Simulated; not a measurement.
# Mo3S4: the cost of one run

Method: DFT, PBE, plane-wave PAW, default files, scalar-relativistic, frozen cores, as far as a step names no other.

1 further run of the same task is left out (it didn't finish).

## 1. Starting point

Symmetry: R-3, No. 148, trigonal system. Conventional cell: a = 9.200 Å, b = 9.200 Å, c = 10.880 Å, α = 90.00°, β = 90.00°, γ = 120.00°. Mo (site symmetry 1) has 5 S at 2.42 to 2.46 Å and 2 Mo at 2.70 Å as nearest neighbours. S (site symmetry 3) is surrounded by 3 Mo at 2.44 Å. Around S (site symmetry 1) lie 4 Mo at 2.42 to 2.46 Å.

Coordinates:

```cif
data_structure
_symmetry_space_group_name_H-M 'P 1'
_symmetry_Int_Tables_number 1
_cell_length_a 6.4316
_cell_length_b 6.4316
_cell_length_c 6.4316
_cell_angle_alpha 91.321
_cell_angle_beta 91.321
_cell_angle_gamma 91.321
_cell_volume 265.84
loop_
_atom_site_label
_atom_site_type_symbol
_atom_site_fract_x
_atom_site_fract_y
_atom_site_fract_z
_atom_site_occupancy
Mo1 Mo 0.21290 0.40550 0.55040 1
Mo2 Mo 0.55040 0.21290 0.40550 1
Mo3 Mo 0.40550 0.55040 0.21290 1
Mo4 Mo 0.78710 0.59450 0.44960 1
Mo5 Mo 0.44960 0.78710 0.59450 1
Mo6 Mo 0.59450 0.44960 0.78710 1
S1 S 0.21711 0.21711 0.21711 1
S2 S 0.78289 0.78289 0.78289 1
S3 S 0.38690 0.13180 0.73680 1
S4 S 0.73680 0.38690 0.13180 1
S5 S 0.13180 0.73680 0.38690 1
S6 S 0.61310 0.86820 0.26320 1
S7 S 0.26320 0.61310 0.86820 1
S8 S 0.86820 0.26320 0.61310 1
```

The earlier run gave: no gap over 0.1 eV on the mesh, largest force 0.301 eV/Å, pressure 1.5 GPa.

Like atoms gathered into sites:

| site | atoms | first shell | V_zz (10²¹ V/m²) | η | C_Q (MHz) |
| --- | --- | --- | --- | --- | --- |
| Mo | 1, 2, 3, 4, … | 5 S at 2.42–2.46 Å | 2.12 | 0.62 | -1.13 (⁹⁵Mo) |
| S7 | 7, 8 | 3 Mo at 2.44 Å | -0.94 | 0.00 | 1.58 (³³S) |
| S9 | 9, 10, 11, 12, … | 4 Mo at 2.42–2.46 Å | -4.24 | 0.87 | 7.12 (³³S) |

V_zz is the principal component of the electric field gradient with the largest magnitude, η = (V_xx − V_yy)/V_zz and C_Q = eQV_zz/h. Nuclear quadrupole moments: year-2017 set (Pyykkö).

## 2. Z stretched by +3 %, ions relaxed

Contents of input.yaml:

```yaml
crystal:
  lattice:
    - [4.5999991957, 2.6558107739, 3.7354701]
    - [-4.5999991957, 2.6558107739, 3.7354701]
    - [0.0, -5.3116215478, 3.7354701]
  atoms:
    - { symbol: Mo, position: [0.2119459901, 0.4054849898, 0.5509156288] }
    - { symbol: Mo, position: [0.5509156288, 0.2119459901, 0.4054849898] }
    - { symbol: Mo, position: [0.4054849898, 0.5509156288, 0.2119459901] }
    - { symbol: Mo, position: [0.7880540099, 0.5945150102, 0.4490843712] }
    - { symbol: Mo, position: [0.4490843712, 0.7880540099, 0.5945150102] }
    - { symbol: Mo, position: [0.5945150102, 0.4490843712, 0.7880540099] }
    - { symbol: S, position: [0.219355624, 0.219355624, 0.219355624] }
    - { symbol: S, position: [0.780644376, 0.780644376, 0.780644376] }
    - { symbol: S, position: [0.3872198, 0.1317742036, 0.7356728982] }
    - { symbol: S, position: [0.7356728982, 0.3872198, 0.1317742036] }
    - { symbol: S, position: [0.1317742036, 0.7356728982, 0.3872198] }
    - { symbol: S, position: [0.6127802, 0.8682257964, 0.2643271018] }
    - { symbol: S, position: [0.2643271018, 0.6127802, 0.8682257964] }
    - { symbol: S, position: [0.8682257964, 0.2643271018, 0.6127802] }
kpoints:
  mp_grid: { grid: [6, 6, 6] }
scf:
  occupations: { method: fermi_dirac, width: 0.05 }
hamiltonian:
  xc: pbe
  pseudopotentials: { kind: paw, frozen_core: stored }
output:
  forces: true
  stress: true
  populations: true
  efg: { quadrupole_moments_barn: { Mo: -0.022, S: -0.0694 } }
  write_density: true
  write_potential: true
  elf: true
  volumetric_format: npy
relax:
  f_tol: 0.02
  max_steps: 60
```

Command:

```console
$ dft run input.yaml --threads 4 --pin off --max-ram 8192MiB --backend cpu --events-out ev --progress --plain --runs-dir out
```

What time and memory should one allow on 4 threads of Intel Xeon Platinum 8259CL at 2.50GHz (Skylake/Cascade Lake), shared host?

About 73 s, with a peak of 1.3 GiB.
